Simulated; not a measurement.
**MoSe2 (bilayer, stacking AB' type, one sheet): Wannier inputs, tried as typed**

Which of these Wannier inputs for MoSe2 (bilayer, stacking AB' type, one sheet) end well? Each is run as it stands.

Program: an electronic-structure code. Level of theory: plane waves, PAW; the settings change from run to run, as each input shows. These are calculated values, not measurements.

4 further runs of the same task are left out: 4 that didn't finish.

## Step 1: The starting structure

Symmetry: P-3m1, No. 164, trigonal system. Conventional cell: a = 3.303 Å, b = 3.303 Å, c = 44.295 Å, α = 90.00°, β = 90.00°, γ = 120.00°. Mo (site symmetry 3m) is surrounded by 6 Se at 2.53 Å. Se (site symmetry 3m) is surrounded by 3 Mo at 2.53 Å.

Coordinates:

```xyz
6
Lattice="3.3026 0.0000 0.0000 -1.6513 2.8601 0.0000 0.0000 0.0000 44.2954" Properties=species:S:1:pos:R:3 pbc="T T T"
Mo    0.0000    1.9067   10.4256
Se    1.6513    0.9534   12.0841
Se    1.6513    0.9534    8.7681
Mo    0.0000    0.0000   17.5744
Se    1.6513    0.9534   19.2319
Se    1.6513    0.9534   15.9159
```

The cell was relaxed beforehand with r2SCAN+rVV10; those runs aren't shown. No spin polarisation is used; should the compound be magnetic, its bands and low-energy spectrum would differ. The cell holds one sheet and vacuum, and is periodic in the plane alone; ε, where given, is a mean over the whole height of the cell, so ε₂ and ε₁ − 1 scale inversely with that height and aren't the sheet's own values.

## Step 2: Run 1

input.yaml reads:

```yaml
crystal:
  lattice:
    - [3.3025819815, 0.0, 0.0]
    - [-1.6512909907, 2.860119894, 0.0]
    - [0.0, 0.0, 44.2954452752]
  atoms:
    - { symbol: Mo, position: [0.3333333333, 0.6666666667, 0.2353650089] }
    - { symbol: Se, position: [0.6666666667, 0.3333333333, 0.2728073023] }
    - { symbol: Se, position: [0.6666666667, 0.3333333333, 0.1979467871] }
    - { symbol: Mo, position: [0.0, 0.0, 0.3967541588] }
    - { symbol: Se, position: [0.6666666667, 0.3333333333, 0.4341723806] }
    - { symbol: Se, position: [0.6666666667, 0.3333333333, 0.3593118654] }
  periodic: [true, true, false]
kpoints:
  mp_grid: { grid: [9, 9, 1] }
  band_path:
    path:
      - [0, 0, 0]
      - [0.5, 0, 0]
      - [0.3333333333333, 0.3333333333333, 0]
      - [0, 0, 0]
    npoints: 10
hamiltonian:
  xc: pbe
scf:
  occupations: { method: fixed }
  n_extra_bands: 22
output:
  forces: false
  stress: false
  eigenvalues: true
  wannier:
    kmesh: [1, 1, 1]
    projections: [{ species: Mo, l: d, shell: 4 }, { species: Se, l: p, shell: 4 }]
    minimise: true
    write_hr: true
    conv_tol: 1.0e-08
    max_iter: 1000
    disentanglement: { window: [-15.33, 5.15], frozen_window: [-11.33, -2.85] }
  write_density: true
  write_potential: true
  elf: true
  volumetric_format: npy
```

The run is started by

```bash
dft run input.yaml --threads 4 --pin off --max-ram 5529MiB --backend cpu --events-out ev --progress --plain --runs-dir out
```

The program printed:

```text
Warning: RAYON_NUM_THREADS=4 ignored (pool sized by the plan → 4); use --threads N
scf.n_extra_bands = 22 over 46 filled bands (N_el = 92.0): the run solves 68 bands
Engine: dft, aarch64-unknown-linux-gnu
Pseudopotentials: kind: paw
Pseudopotential: Mo, paw, valence charge 14, recommended cutoff 420 eV (normal), Mo.paw
Pseudopotential: Se, paw, valence charge 16, recommended cutoff 420 eV (normal), Se.paw
Functional definition: PBE
  parameter kappa = 0.804
  parameter beta = 0.06672455060314922
  exchange = pbe_x(kappa = kappa, mu = beta*pi^2/3)
  correlation = pbe_c(beta = beta)
Crystal: 6 atoms, lattice volume = 418.405 Å³
Basis set: ecut = 420 eV, 8321 PW (Γ)
Bands: 68, of which v1, the nominal top of the filled ones, is band 46 counted from 1 (45 counted from 0)
Symmetry: 12 space group operations
Space group: P-3m1 (ITA 164), of the structure as read, at distance tolerance 7.5e-5 Å
k-points: 12 of 81
Non-local potential: Mo, projectors of the file, l = 0: 3, l = 1: 2, l = 2: 2, l = 3: 1
Non-local potential: Se, projectors of the file, l = 0: 2, l = 1: 2, l = 2: 3, l = 3: 1
PAW form: soft (Blöchl's): semilocal exchange-correlation on the pseudo side does not see the compensation charge
PAW one-centre angular grid: Mo, 590 points (default); XC on 64 Gauss nodes
PAW one-centre angular grid: Se, 590 points (default); XC on 64 Gauss nodes
Initial density: superposition of atomic densities (neutral atoms: chi_scale 0, normalization atom), corrected by the library's trained network
Initial wavefunctions: pseudopotential atomic-orbital guess
Functional: x = pbe(κ = 0.804, μ = 0.2195149727645171), c = pbe(β = 0.06672455060314922)
SCF iter   1: F=—  HF=-31792.411442 eV  |F-HF|=—  |Δ(HF+E_count)|=         —  Δρ=2.78e-3  dr2=9.07e-2  ethr=1.77e-3  ⟨swp⟩=6.8  Hψ=3203  notcnv=0  defer=235
preconditioner: auto → Resta (q_TF=auto, 2.120 Å⁻¹)  ε∞=1.9  [insulator: Δε(μ)=1.465 eV  Ē_g=11.477 eV  n_scr=28 (ndim 8)  ℏωp=10.9 eV  f_vac=0.690  ε∞_Penn≈1.9  vacuum switching on, ρ_ref=9.6e-3 e/Å³]
SCF iter   2: F=—  HF=-31792.451660 eV  |F-HF|=—  |Δ(HF+E_count)|=   4.02e-2  Δρ=3.08e-3  dr2=4.23e-1  ethr=9.86e-5  ⟨swp⟩=4.1  Hψ=1716  notcnv=0  defer=240
SCF iter   3: F=—  HF=-31792.418193 eV  |F-HF|=—  |Δ(HF+E_count)|=   3.35e-2  Δρ=1.24e-3  dr2=4.45e-3  ethr=9.86e-5  ⟨swp⟩=4.1  Hψ=1037  notcnv=0  defer=238
SCF iter   4: F=—  HF=-31792.421222 eV  |F-HF|=—  |Δ(HF+E_count)|=   3.03e-3  Δρ=1.52e-4  dr2=8.84e-5  ethr=4.84e-6  ⟨swp⟩=3.4  Hψ=1145  notcnv=0  defer=240
SCF iter   5: F=—  HF=-31792.421034 eV  |F-HF|=—  |Δ(HF+E_count)|=   1.87e-4  Δρ=9.10e-5  dr2=9.79e-5  ethr=9.61e-8  ⟨swp⟩=3.9  Hψ=1534  notcnv=0  defer=238
SCF iter   6: F=—  HF=-31792.421027 eV  |F-HF|=—  |Δ(HF+E_count)|=   6.88e-6  Δρ=4.87e-5  dr2=2.76e-5  ethr=9.61e-8  ⟨swp⟩=2.5  Hψ=913  notcnv=0  defer=238
SCF iter   7: F=—  HF=-31792.421026 eV  |F-HF|=—  |Δ(HF+E_count)|=   1.65e-6  Δρ=1.92e-5  dr2=3.09e-6  ethr=3.00e-8  ⟨swp⟩=2.2  Hψ=815  notcnv=0  defer=237
SCF iter   8: F=-31792.421026 eV  HF=-31792.421026 eV  |F-HF|=4.49e-9  |Δ(HF+E_count)|=   4.44e-7  Δρ=3.49e-6  dr2=7.25e-8  ethr=1.09e-10  ⟨swp⟩=25.0  Hψ=7894  notcnv=0
SCF 1 converged in 8 iterations: F = -31792.421026 eV  dr2 = 7.25e-8
NSCF: frozen V_eff on 31 k-points
NSCF: frozen V_eff on 1 k-points
NSCF: frozen V_eff on 1 k-points
WARN: The output density's exchange-correlation potential varies sharply where the density is thin. Do not read a vacuum level from v_tot or v_xc, or from such a field of the output density. On a cell that repeats whose density bears no net charge and no dipole along the vacuum's axis use v_es (v_loc + v_h of the components); under efield.dipole_correction with no amplitude use v_es + v_field, which holds any external_charges[].barrier, or the levels of the report's work_function block, which leave it out; under a non-zero efield.amplitude the vacuum is tilted and has no level; on a cell that repeats and bears such a dipole with no correction it is tilted too, and efield.dipole_correction with no amplitude gives each side of its ramp a level where efield: is served; in a cell that repeats whose density bears a net charge (total_charge, or a fill off its count) it is curved and has none; of a slab under crystal.periodic whose density bears no net charge use v_es, which has a level on each side, short of where the two are joined; of another it falls or rises all the way out and has none; of a slab beside external_charges read slab_vacuum_level instead, which it has where they leave it neutral. The grid or the basis barely resolves most such structure, and the values can differ between equally converged runs; as a rule a tighter scf.convergence.dr2_threshold does not remove it. Where the density itself ripples (under the LDA too) a higher basis.ecutwfc lessens it. The files hold the spikes' plane waves up to the density's cutoff. Files: v_tot_of_output_density and the like, and their columns of v_z.tsv (output.write_potential); v_xc_of_output_density and the like, and their columns of v_comp_z.tsv (output.write_potential_components). Measured: with its Gaussian average of σ = 0.25 Å subtracted twice, the exchange-correlation potential is over 0.1 eV at 943 of the grid points where the equally averaged density (valence and model cores) is under 1e-3 e/Å³, and 0.522 eV at the most among them, at an averaged density of 9.4e-4 e/Å³. The input density's (outcome.potential() and, of a run that writes arrays, v_tot and v_xc) is over 0.1 eV, so measured, at 952 points of its own thin density, 0.514 eV at the most. See output.write_potential in the manual, Limitations
SCF converged after 8 iterations
Free energy (F): -31792.421026 eV
Harris-Foulkes:  -31792.421026 eV  (|F-HF|=4.49e-9)
Internal energy: -31792.421026 eV  (E = F + TS)
E sigma→0 (E₀):  -31792.421026 eV
Fermi energy:    -5.329070 eV
--- Per-component energies (eV) ---
  E_band       = -3224.362020
  E_kinetic    = 1358.943690
  E_local      = -550697.846503  (includes V_loc(G=0)·N_el)
  E_nonlocal   = -2095.918051
  E_hartree    = 274238.247866
  E_xc         = -785.544089
  E_vxc        = -853.074969  (∫ρ·V_xc dr)
  E_paw        = -14048.262294  (= ΣΔE_a)
  E_vpaw       = 587.101834  (= ΣTr[D̂ρ^β])
  E_aug_tail   = -0.002272  (compensation charges beyond the density's cutoff)
  E_ewald      = 260237.960625
  E_smearing   = -0.000000  (= −TS)
  E_closure    = 0.000000  (closes the sum)
  Σ components = -31792.421026   (vs F -31792.421026, Δ=0.00e0)
--- Band table (eV; the first three rows and the last of 12) ---
  k-point 0: bands = ["-66.1366", "-66.1366", "-52.6977", "-52.6977", "-52.6977", "-52.6977", "-52.6955", "-52.6955", "-52.6955", "-52.6955", "-52.6557", "-52.6557", "-52.6556", "-52.6556", "-52.6546", "-52.6546", "-52.6546", "-52.6546", "-52.6397", "-52.6396", "-52.6373", "-52.6372", "-40.2915", "-40.2915", "-40.1135", "-40.1135", "-40.1135", "-40.1135", "-19.5955", "-19.5554", "-18.5709", "-18.5085", "-10.9040", "-10.6570", "-7.5041", "-7.5003", "-7.5003", "-7.4965", "-7.4965", "-6.8339", "-6.5011", "-6.5011", "-6.4947", "-6.4947", "-5.7119", "-5.3328", "-2.4560", "-2.4560", "-2.4238", "-2.4238", "-2.2005", "-2.2005", "-2.1614", "-2.1614", "-0.5552 (-0.5580°)", "-0.5006 (-0.5046°)", "0.2876", "0.4904", "0.7971", "0.8899", "2.2016", "2.2473", "2.3562", "3.1909", "3.3096", "4.0374", "4.2592", "4.3312"]
  k-point 1: bands = ["-66.1339", "-66.1339", "-52.6976", "-52.6976", "-52.6972", "-52.6972", "-52.6955", "-52.6955", "-52.6951", "-52.6951", "-52.6557", "-52.6557", "-52.6557", "-52.6557", "-52.6549", "-52.6549", "-52.6547", "-52.6547", "-52.6395", "-52.6394", "-52.6370", "-52.6370", "-40.2848", "-40.2848", "-40.1441", "-40.1441", "-40.1205", "-40.1204", "-19.4289", "-19.3888", "-18.4799", "-18.4195", "-10.7032", "-10.4551", "-7.9227", "-7.9127", "-7.8496", "-7.4770", "-7.3327", "-7.3281", "-6.7667", "-6.7593", "-6.4295", "-6.1582", "-5.7418", "-5.4375", "-2.9314", "-2.8337", "-2.8306", "-2.6791", "-2.4531", "-2.4109", "-2.2071", "-2.1733", "-0.2322 (-0.2371°)", "-0.2120 (-0.2176°)", "0.7833", "0.8523", "1.2465", "1.5476", "2.4793", "2.4889", "2.6158", "4.0684", "4.2174", "4.2644", "4.3720", "4.4958"]
  k-point 2: bands = ["-66.1272", "-66.1272", "-52.6976", "-52.6976", "-52.6959", "-52.6959", "-52.6955", "-52.6955", "-52.6938", "-52.6938", "-52.6559", "-52.6559", "-52.6558", "-52.6558", "-52.6555", "-52.6555", "-52.6548", "-52.6548", "-52.6389", "-52.6388", "-52.6364", "-52.6363", "-40.2679", "-40.2679", "-40.2206", "-40.2206", "-40.1379", "-40.1379", "-18.9714", "-18.9316", "-18.2310", "-18.1763", "-10.2398", "-10.0109", "-8.8235", "-8.7863", "-8.5554", "-8.3810", "-7.3145", "-7.3054", "-6.8923", "-6.8837", "-6.7146", "-6.3725", "-6.0383", "-5.9058", "-3.5697", "-3.2885", "-2.9468", "-2.9324", "-2.9089", "-2.7154", "-1.7556", "-1.7073", "0.4074 (0.4034°)", "0.4377 (0.4329°)", "1.4527", "1.5236", "1.9635", "2.5662", "3.0088", "3.1975", "3.2826", "3.7347", "3.8690", "3.9595", "4.0319", "4.9454"]
  k-point 11: bands = ["-66.1111", "-66.1111", "-52.6954", "-52.6954", "-52.6950", "-52.6950", "-52.6931", "-52.6931", "-52.6929", "-52.6929", "-52.6572", "-52.6572", "-52.6564", "-52.6564", "-52.6557", "-52.6557", "-52.6551", "-52.6551", "-52.6376", "-52.6374", "-52.6349", "-52.6348", "-40.3080", "-40.3080", "-40.2744", "-40.2744", "-40.2269", "-40.2269", "-17.5678", "-17.5311", "-17.4582", "-17.4222", "-10.3926", "-10.3926", "-9.8643", "-9.8643", "-9.3198", "-9.3198", "-8.8710", "-8.6502", "-8.2704", "-8.2704", "-7.5830", "-7.2892", "-5.3291", "-5.3291", "-3.8493", "-3.8493", "-2.7122", "-2.7122", "-2.3229", "-2.0985", "-1.0063", "-0.7317", "1.0401", "1.0401", "1.7446", "1.7446", "3.6578", "3.6578", "4.2842 (4.2842°)", "4.8365 (4.8364°)", "5.0277 (5.0274°)", "5.0277 (5.0274°)", "5.7628 (5.7561°)", "5.9062", "5.9062", "6.3354"]
  ° read free of the cell's end (the report's vacuum.weakly_bound_levels)
Wannier search: line search 1 of at most 1000: gauge-dependent spread (as the search counts it) 0.7986224 Å², largest recent change 8.6e-2 Å² and fall left 1.4e-3 Å² against conv_tol 1.0e-8 Å², 0 stops escaped
WARN: <dir> 22 periodic images of 22 elements of H(R) lie 4.88e-4 to 1.95e-3 Å beyond their element's nearest image, near the 9.77e-4 Å window within which an element is shared among its images; whether they share it moves the interpolated H(k) by 1.4e-2 eV (Frobenius norm, root mean square over the Brillouin zone); at the model's own mesh points H(k) does not change
```

Run time: 19 s. Hardware: 4 threads of Arm Neoverse V1, shared host; peak memory 1.1 GiB.

The windows are typed on the program's own energy scale, on which the last band filled by count tops at -5.33 eV.

The head of wannier.spreads.toml:

```toml
omega_i_ang2 = 19.086754262781824
omega_d_ang2 = 0.0073449267999430605
omega_od_ang2 = 0.5659466505149798
omega_total_ang2 = 19.660045840096746
least_projectability = 0.8968214821108604
b_vectors_match_mmn = true
n_iter = 66
converged = true
rejected_fitted_steps = 2
dis_converged = true
dis_n_iter = 3
dis_n_moved = 0
```

The functions (centres in Å, on-site energies from the top of the filled bands):

| n | x | y | z | spread (Å²) | on-site (eV) | nearest atoms | distance (Å) |
| --- | --- | --- | --- | --- | --- | --- | --- |
| 1 | 0.026 | 1.921 | 10.423 | 0.728 | -1.098 | Mo1 | 0.03 |
| 2 | 0.031 | 1.937 | 10.426 | 0.866 | 0.461 | Mo1 | 0.04 |
| 3 | -0.016 | 1.871 | 10.426 | 0.867 | 0.467 | Mo1 | 0.04 |
| 4 | 0.000 | 1.877 | 10.423 | 0.729 | -1.089 | Mo1 | 0.03 |
| 5 | -0.026 | 1.921 | 10.423 | 0.728 | -1.098 | Mo1 | 0.03 |
| 6 | 0.026 | -0.014 | 17.577 | 0.728 | -1.098 | Mo4 | 0.03 |
| 7 | 0.022 | -0.031 | 17.574 | 0.866 | 0.460 | Mo4 | 0.04 |
| 8 | -0.010 | 0.043 | 17.574 | 0.867 | 0.468 | Mo4 | 0.04 |
| 9 | 0.000 | 0.030 | 17.577 | 0.729 | -1.089 | Mo4 | 0.03 |
| 10 | -0.026 | -0.014 | 17.577 | 0.728 | -1.098 | Mo4 | 0.03 |
| 11 | 1.651 | 0.959 | 12.206 | 1.573 | -2.624 | Se2 | 0.12 |
| 12 | 1.651 | 0.946 | 12.041 | 0.692 | 1.380 | Se2 | 0.04 |
| 13 | 1.651 | 0.939 | 12.041 | 0.693 | 1.370 | Se2 | 0.05 |
| 14 | 1.651 | 0.959 | 8.612 | 1.572 | -2.616 | Se3 | 0.16 |
| 15 | 1.651 | 0.946 | 8.813 | 0.691 | 1.385 | Se3 | 0.04 |
| 16 | 1.651 | 0.939 | 8.812 | 0.692 | 1.375 | Se3 | 0.05 |
| 17 | 1.651 | 0.948 | 19.388 | 1.572 | -2.616 | Se5 | 0.16 |
| 18 | 1.651 | 0.960 | 19.187 | 0.691 | 1.385 | Se5 | 0.04 |
| 19 | 1.651 | 0.967 | 19.188 | 0.692 | 1.375 | Se5 | 0.05 |
| 20 | 1.651 | 0.948 | 15.794 | 1.573 | -2.624 | Se6 | 0.12 |
| 21 | 1.651 | 0.960 | 15.959 | 0.692 | 1.380 | Se6 | 0.04 |
| 22 | 1.651 | 0.967 | 15.959 | 0.693 | 1.370 | Se6 | 0.05 |

Along the path each interpolated band stays within 0.93, 0.61, 0.52, 0.54, 0.41, 0.46, 0.79, 0.79, 0.79, 0.80, 0.94, 0.83 and so on, 0.70 at most for the rest, eV of the nearest computed level, from the lowest band up; bands outside the frozen window needn't match, and between the mesh's points a coarse mesh lets the others stray too.

What is wrong: The run ends without an error, but its result can't be used. The Wannier mesh is a single point. Cure: use at least a few divisions an axis.

## Step 3: Run 2

Changes to input.yaml since step 2:

```diff
@@ -26,3 +26,3 @@
   occupations: { method: fixed }
-  n_extra_bands: 22
+  n_extra_bands: 6
 output:
@@ -32,4 +32,4 @@
   wannier:
-    kmesh: [1, 1, 1]
-    projections: [{ species: Mo, l: d, shell: 4 }, { species: Se, l: p, shell: 4 }]
+    kmesh: [6, 6, 1]
+    projections: [{ species: Se, l: p, shell: 4 }, { species: Se, l: d, shell: 3 }]
     minimise: true
@@ -38,6 +38 @@
     max_iter: 1000
-    disentanglement: { window: [-15.33, 5.15], frozen_window: [-11.33, -2.85] }
-  write_density: true
-  write_potential: true
-  elf: true
-  volumetric_format: npy
```

The run is started by

```bash
dft run input.yaml --threads 4 --pin off --max-ram 5529MiB --backend cpu --events-out ev --progress --plain --runs-dir out
```

The program printed, cut to the lines that bear on the results:

```text
Warning: RAYON_NUM_THREADS=4 ignored (pool sized by the plan → 4); use --threads N
scf.n_extra_bands = 6 over 46 filled bands (N_el = 92.0): the run solves 52 bands
[...]
Pseudopotentials: kind: paw
Pseudopotential: Mo, paw, valence charge 14, recommended cutoff 420 eV (normal), Mo.paw
Pseudopotential: Se, paw, valence charge 16, recommended cutoff 420 eV (normal), Se.paw
Functional definition: PBE
[...]
Crystal: 6 atoms, lattice volume = 418.405 Å³
Basis set: ecut = 420 eV, 8321 PW (Γ)
Bands: 52, of which v1, the nominal top of the filled ones, is band 46 counted from 1 (45 counted from 0)
Symmetry: 12 space group operations
Space group: P-3m1 (ITA 164), of the structure as read, at distance tolerance 7.5e-5 Å
k-points: 12 of 81
[...]
SCF iter   1: F=—  HF=-31792.409677 eV  |F-HF|=—  |Δ(HF+E_count)|=         —  Δρ=2.78e-3  dr2=8.99e-2  ethr=1.77e-3  ⟨swp⟩=6.9  Hψ=2552  notcnv=0  defer=42
[...]
SCF iter  10: F=-31792.421026 eV  HF=-31792.421026 eV  |F-HF|=8.40e-10  |Δ(HF+E_count)|=  4.58e-10  Δρ=3.26e-7  dr2=1.81e-9  ethr=1.09e-10  ⟨swp⟩=3.2  Hψ=1508  notcnv=0
[...]
NSCF: frozen V_eff on 31 k-points
NSCF: frozen V_eff on 10 k-points
[...]
the Wannier pass solved 10 of the 36 points of its mesh, and has the states at the others by symmetry: states obtained by the crystal's operations at points that were solved too leave a residual of 2.09e-12 eV (read by the count's bands and the next), within 6.67e-6 eV
SCF converged after 10 iterations
Free energy (F): -31792.421026 eV
[...]
E sigma→0 (E₀):  -31792.421026 eV
Fermi energy:    -5.329037 eV
[...]
--- Band table (eV; the first three rows and the last of 12) ---
[...]
Wannier search: line search 1 of at most 1000: gauge-dependent spread (as the search counts it) 1.1352303 Å², largest recent change 2.2e-1 Å² and fall left 5.5e-4 Å² against conv_tol 1.0e-8 Å², 0 stops escaped
Wannier search: line search 100 of at most 1000: gauge-dependent spread (as the search counts it) 1.1294514 Å², largest recent change 4.6e-7 Å² and fall left 4.3e-8 Å² against conv_tol 1.0e-8 Å², 2 stops escaped
WARN: <dir> a band of the set crosses the run's gap, since the projections lie in filled bands at some points and in empty ones at others. For the bands on one side, type output.wannier.disentanglement.window
WARN: <dir> 422 periodic images of 398 elements of H(R) lie 4.88e-4 to 1.95e-3 Å beyond their element's nearest image, near the 9.77e-4 Å window within which an element is shared among its images; whether they share it moves the interpolated H(k) by 1.2e-2 eV (Frobenius norm, root mean [...]
```

Run time: 38 s. Hardware: 4 threads of Arm Neoverse V1, shared host; peak memory 1 GiB.

wannier.win names the bands that the functions span: 3-22, combinations of 33-54 (counted from 1; 46 are filled). Combinations are drawn from entangled bands, so such a model needn't follow any one band.

The head of wannier.spreads.toml:

```toml
omega_i_ang2 = 33.29252859942244
omega_d_ang2 = 0.05616337891934452
omega_od_ang2 = 1.0732804257180173
omega_total_ang2 = 34.4219724040598
least_projectability = 0.7181121603161287
b_vectors_match_mmn = true
n_iter = 176
converged = true
rejected_fitted_steps = 1
```

The functions (centres in Å, on-site energies from the top of the filled bands):

| n | x | y | z | spread (Å²) | on-site (eV) | nearest atoms | distance (Å) |
| --- | --- | --- | --- | --- | --- | --- | --- |
| 1 | 1.650 | 0.954 | 11.906 | 2.535 | -5.267 | Se2 | 0.18 |
| 2 | 1.665 | 0.972 | 11.846 | 2.563 | -3.156 | Se2 | 0.24 |
| 3 | 1.640 | 0.933 | 11.846 | 2.563 | -3.156 | Se2 | 0.24 |
| 4 | 1.653 | 0.953 | 8.980 | 2.618 | -5.038 | Se3 | 0.21 |
| 5 | 1.631 | 0.970 | 9.020 | 2.585 | -3.155 | Se3 | 0.25 |
| 6 | 1.669 | 0.937 | 9.020 | 2.583 | -3.158 | Se3 | 0.25 |
| 7 | 1.650 | 0.953 | 19.020 | 2.618 | -5.039 | Se5 | 0.21 |
| 8 | 1.668 | 0.934 | 18.980 | 2.584 | -3.156 | Se5 | 0.25 |
| 9 | 1.637 | 0.973 | 18.980 | 2.583 | -3.157 | Se5 | 0.25 |
| 10 | 1.653 | 0.953 | 16.094 | 2.535 | -5.267 | Se6 | 0.18 |
| 11 | 1.635 | 0.937 | 16.154 | 2.564 | -3.155 | Se6 | 0.24 |
| 12 | 1.666 | 0.971 | 16.154 | 2.562 | -3.157 | Se6 | 0.24 |
| 13 | 1.662 | 0.959 | 12.098 | 0.197 | -46.284 | Se2 | 0.02 |
| 14 | 1.641 | 0.959 | 12.099 | 0.200 | -46.232 | Se2 | 0.02 |
| 15 | 1.652 | 0.942 | 12.098 | 0.198 | -46.282 | Se2 | 0.02 |
| 16 | 1.648 | 0.949 | 12.085 | 0.146 | -47.255 | Se2 | 0.01 |
| 17 | 1.654 | 0.958 | 12.085 | 0.145 | -47.262 | Se2 | 0.01 |
| 18 | 1.642 | 0.960 | 8.755 | 0.196 | -46.329 | Se3 | 0.02 |
| 19 | 1.661 | 0.959 | 8.755 | 0.193 | -46.394 | Se3 | 0.02 |
| 20 | 1.652 | 0.942 | 8.755 | 0.197 | -46.325 | Se3 | 0.02 |
| 21 | 1.657 | 0.955 | 8.767 | 0.146 | -47.260 | Se3 | 0.01 |
| 22 | 1.646 | 0.950 | 8.767 | 0.147 | -47.231 | Se3 | 0.01 |
| 23 | 1.662 | 0.948 | 19.245 | 0.195 | -46.355 | Se5 | 0.02 |
| 24 | 1.642 | 0.948 | 19.245 | 0.197 | -46.314 | Se5 | 0.02 |
(8 more functions)

Along the path each interpolated band stays within 0.00, 0.00, 0.00, 0.00, 0.00, 0.00, 0.00, 0.00, 0.00, 0.00, 0.00, 0.00 and so on, 1.43 at most for the rest, eV of the nearest computed level, from the lowest band up.

Misses of an eV or more mean that the model does not follow those bands.

(Continued in part 2 of 2.)
